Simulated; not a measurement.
# ZrAg2: squeezing one contact

One table from this session's results is given with a row withheld; the runs are named, their logs left out.

Program: an electronic-structure code. Level of theory: DFT r²SCAN, with the methods named in each step. These are calculated values, not measurements.

4 further runs of the same task are left out: 4 that didn't finish.

## Starting point

The structure is tetragonal, space group I4/mmm (No. 139). The conventional cell has a = 3.543 Å, b = 3.543 Å, c = 9.010 Å, α = 90.00°, β = 90.00°, γ = 90.00°. Zr (site symmetry 4/mmm) has 10 Ag at 2.95 Å as nearest neighbours. Around Ag (site symmetry 4mm) lie 5 Ag at 2.87 to 3.11 Å and 5 Zr at 2.95 Å.

As a file:

```
Zr Ag
1.0
    -1.77167    1.77167    4.50492
     1.77167   -1.77167    4.50492
     1.77167    1.77167   -4.50492
Zr Ag
1 2
Direct
  0.00000 0.00000 0.00000
  0.67249 0.67249 0.00000
  0.32751 0.32751 0.00000
```

Atoms are numbered in the order of the input: Zr1, Ag2, Ag3.

Set-up of the first run:

Contents of input.yaml:

```yaml
crystal:
  lattice:
    - [-1.771670475, 1.771670475, 4.50491793]
    - [1.771670475, -1.771670475, 4.50491793]
    - [1.771670475, 1.771670475, -4.50491793]
  atoms:
    - { symbol: Zr, position: [0.0, 0.0, 0.0] }
    - { symbol: Ag, position: [0.6724923, 0.6724923, 0.0] }
    - { symbol: Ag, position: [0.3275077, 0.3275077, 0.0] }
kpoints:
  mp_grid: { grid: [12, 12, 12] }
scf:
  occupations: { method: fermi_dirac, width: 0.05 }
hamiltonian:
  xc: r2scan
  pseudopotentials: { kind: paw }
output:
  forces: true
  stress: true
  eigenvalues: true
  efg: { contact_densities: true }
  populations: true
```

The run is started by

```
$ dft run input.yaml --threads 1 --pin off --max-ram 3072MiB --backend cpu --events-out ev --progress --plain --runs-dir out
```

Among the steps run: Shortest bond scaled by 1, PAW; Shortest bond scaled by 1.1, PAW; Shortest bond scaled by 0.94, PAW; Shortest bond scaled by 0.76, PAW; Shortest bond scaled by 0.64, PAW; Shortest bond scaled by 0.64, PAW (level accurate).

One of the session's tables, all rows but one given; the rest of the session is left out.

| method | length (Å) | F from the given length (eV/cell) | force along the bond (eV/Å) | pressure (GPa) | largest force (eV/Å) |
| --- | --- | --- | --- | --- | --- |
| PAW | 1.836 | 8.314 | 33.896 | 60.31 | 33.897 |
| PAW | 2.180 | 1.899 | 8.731 | 16.69 | 8.735 |
| PAW | 2.696 | ? | ? | ? | ? |
| PAW | 2.869 | 0.000 | -0.005 | -0.04 | 0.010 |
| PAW | 3.155 | 0.138 | -0.932 | 1.58 | 0.932 |
| PAW (level accurate) | 1.836 | – | 33.822 | 60.29 | 33.824 |

Q: Estimate the row for PAW, 2.696 from the others.

As computed: F from the given length (eV/cell): 0.061; force along the bond (eV/Å): 0.768; pressure (GPa): 0.56; largest force (eV/Å): 0.770. In the column «F from the given length (eV/cell)» it lies between PAW, 2.869 (0.000) and PAW, 3.155 (0.138).

To keep in mind: Warnings in the runs' records: gradients without spin orbit, accurate level unavailable.

Run times: 6 timed runs behind this (inputs of 3 atoms) took 23 to 80 s of wall time each (median 58 s), on one thread of Intel Xeon 6975P-C (Granite Rapids). The hosts were shared, so the times are rough. The program was a development build.
